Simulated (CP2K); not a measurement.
**PM6 run of AlSi2H5O (SMILES [SiH3][Al]1[O][SiH2]1)**

What is the vertical singlet–triplet gap of AlSi2H5O at PM6? 

Program for the calculation: CP2K 2026.2.

3 further runs of the same task are left out: 3 set aside as unsound or not needed. Runs told in other sessions of the task aren't counted.

**1. The system as given**

The species is AlSi2H5O (9 atoms), meant as a singlet with charge 0. As SMILES, `[SiH3][Al]1[O][SiH2]1`. Geometry: relaxed at PBE0-D4/def2-TZVP.

Bond lengths: Si1–Al2 2.450 Å, Al2–O3 1.745 Å, Al2–Si4 2.280 Å, O3–Si4 1.688 Å, Si1–H5 1.488 Å, Si1–H6 1.489 Å, Si1–H7 1.487 Å, Si4–H8 1.490 Å, Si4–H9 1.490 Å. Some angles: Si1–Al2–O3 129.7°, Si1–Al2–Si4 177.0°, O3–Al2–Si4 47.3°, Al2–O3–Si4 83.2°, Al2–Si4–O3 49.5°, Al2–Si1–H5 109.6°, Al2–Si1–H6 109.4°, Al2–Si1–H7 111.5°, Al2–Si4–H8 126.2°, Al2–Si4–H9 126.3°.

**2. A single-point energy at PM6**

mol.inp reads:

```
&GLOBAL
  PROJECT mol
  RUN_TYPE ENERGY
  PRINT_LEVEL MEDIUM
&END
&FORCE_EVAL
  METHOD Quickstep
  &DFT
    &QS
      METHOD PM6
      EPS_DEFAULT 1.0E-10
      &SE
        &COULOMB
          CUTOFF [angstrom] 50
          RC_RANGE [angstrom] 0
        &END
        &EXCHANGE
          CUTOFF [angstrom] 50
          RC_RANGE [angstrom] 0
        &END
      &END
    &END
    # cluster boundary conditions
    &POISSON
      PERIODIC NONE
      POISSON_SOLVER ANALYTIC
    &END
    &SCF
      SCF_GUESS ATOMIC
      EPS_SCF 1.0E-06
      MAX_SCF 40
      &OT
        MINIMIZER DIIS
        PRECONDITIONER FULL_ALL
      &END
      &OUTER_SCF
        EPS_SCF 1.0E-06
        MAX_SCF 10
      &END
    &END
    # extra output
    &PRINT
      &MOMENTS
        PERIODIC F
        REFERENCE COM
        MAX_MOMENT 1
      &END
      &MO_CUBES
        NLUMO 5
        NHOMO -1
        WRITE_CUBE F
      &END
      &HIRSHFELD OFF
      &END
    &END
  &END
  # atoms, cell and kinds
  &SUBSYS
    # box in angstrom
    &CELL
      ABC 15.2 18.2 17.2
      PERIODIC NONE
    &END
    &COORD
      Si     7.132650    11.037700     6.919300
      Al     7.660650     9.171700     8.416800
      O      9.178250     8.355300     8.688300
      Si     8.264150     7.442900     9.774900
      H      6.021750    10.647300     6.009100
      H      6.685450    12.207000     7.724700
      H      8.312050    11.433400     6.103800
      H      8.188850     5.993000     9.441000
      H      8.714550     7.550600    11.190900
    &END
  &END
&END
```

Started as:

```bash
$ OMP_NUM_THREADS=1 cp2k.psmp -i mol.inp -o mol.out
```

The log of the run:

```text
CP2K| version string:                                       CP2K version 2026.2
[...]
 GLOBAL| Method name                                                        CP2K
[...]
 GLOBAL| Run type                                                         ENERGY
[...]
                             - Atoms:                                          9
[...]
                             - Spherical basis functions:                     36
[...]
 Number of electrons:                                                         22
[...]
     1 OT DIIS     0.15E+00    0.0     0.29943593       -15.8371989011 -1.58E+01
[...]
    10 OT DIIS     0.15E+00    0.0     0.00000086       -20.6553094047 -2.05E-10
  *** SCF run converged in    10 steps ***
  Core-core repulsion energy [eV]:                            873.69564692334950
  Core Hamiltonian energy [eV]:                              -890.73376767644925
  Two-electron integral energy [eV]:                        -1090.04286427031479
  Electronic energy [eV]:                                   -1435.75519981160664
  Total energy [eV]:                                         -562.05955288825703
  Atomic reference energy [eV]:                               555.00755452522958
  Heat of formation [kcal/mol]:                              -162.62295844565304
[...]
 SE_DIPOLE| Moment [Debye]          2.55843452      -0.89316878       0.03170306
 SE_DIPOLE| Derivative [a.u.]       0.00000000       0.00000000       0.00000000
 *** WARNING in qs_scf_post_se.F:140 :: Printing of MO cube files not ***
 *** implemented for Semi-Empirical method.                           ***
 ENERGY| Total FORCE_EVAL ( QS ) energy [hartree]            -20.655309404737778
[...]
```

It took 1.4 s on 1 thread of Intel Xeon 6975P-C (Granite Rapids), shared host; peak memory 0.18 GiB.

**3. The triplet at the same level**

Changes to mol.inp since step 2:

```diff
@@ -1,3 +1,3 @@
 &GLOBAL
-  PROJECT mol
+  PROJECT_NAME mol
   RUN_TYPE ENERGY
@@ -5,5 +5,8 @@
 &END
+
 &FORCE_EVAL
-  METHOD Quickstep
+  METHOD QUICKSTEP
   &DFT
+    MULTIPLICITY 3
+    LSD T
     &QS
@@ -22,3 +25,2 @@
     &END
-    # cluster boundary conditions
     &POISSON
@@ -40,3 +42,2 @@
     &END
-    # extra output
     &PRINT
@@ -56,5 +57,3 @@
   &END
-  # atoms, cell and kinds
   &SUBSYS
-    # box in angstrom
     &CELL
```

Started as:

```bash
$ OMP_NUM_THREADS=1 cp2k.psmp mol.inp > mol.out
```

The log of the run:

```text
CP2K| version string:                                       CP2K version 2026.2
[...]
 GLOBAL| Method name                                                        CP2K
[...]
 GLOBAL| Run type                                                         ENERGY
[...]
                             - Atoms:                                          9
[...]
                             - Spherical basis functions:                     36
[...]
 Number of electrons:                                                         12
[...]
     1 OT DIIS     0.15E+00    0.0     0.13001529       -16.3221137073 -1.63E+01
[...]
    18 OT DIIS     0.15E+00    0.0     0.00000092       -20.5617432682 -6.60E-10
  *** SCF run converged in    18 steps ***
  Core-core repulsion energy [eV]:                            873.69564692334950
  Core Hamiltonian energy [eV]:                              -882.92866478255701
  Two-electron integral energy [eV]:                        -1100.56094194317825
  Electronic energy [eV]:                                   -1433.20913575414625
  Total energy [eV]:                                         -559.51348883079663
  Atomic reference energy [eV]:                               555.00755452522958
  Heat of formation [kcal/mol]:                              -103.90932181363911
[...]
 SE_DIPOLE| Moment [Debye]          2.05912720       0.94828314      -1.45343004
 SE_DIPOLE| Derivative [a.u.]       0.00000000       0.00000000       0.00000000
 *** WARNING in qs_scf_post_se.F:140 :: Printing of MO cube files not ***
 *** implemented for Semi-Empirical method.                           ***
 ENERGY| Total FORCE_EVAL ( QS ) energy [hartree]            -20.561743268194270
[...]
```

Run time: 1.5 s. Hardware: 1 thread of Intel Xeon 6975P-C (Granite Rapids), shared host; peak memory 0.19 GiB.

**4. What came out**

At PM6:

| quantity | value |
| --- | --- |
| singlet: total energy | -20.65531 Eh |
| singlet: dipole moment | 2.71 D |
| singlet: heat of formation | -162.6 kcal/mol |
| triplet: total energy | -20.56174 Eh |
| triplet: dipole moment | 2.69 D |
| triplet: heat of formation | -103.9 kcal/mol |
| vertical energy of the triplet above the singlet | 2.546 eV |

**Reading.** At this shape the triplet lies 2.55 eV (246 kJ/mol) above the singlet.
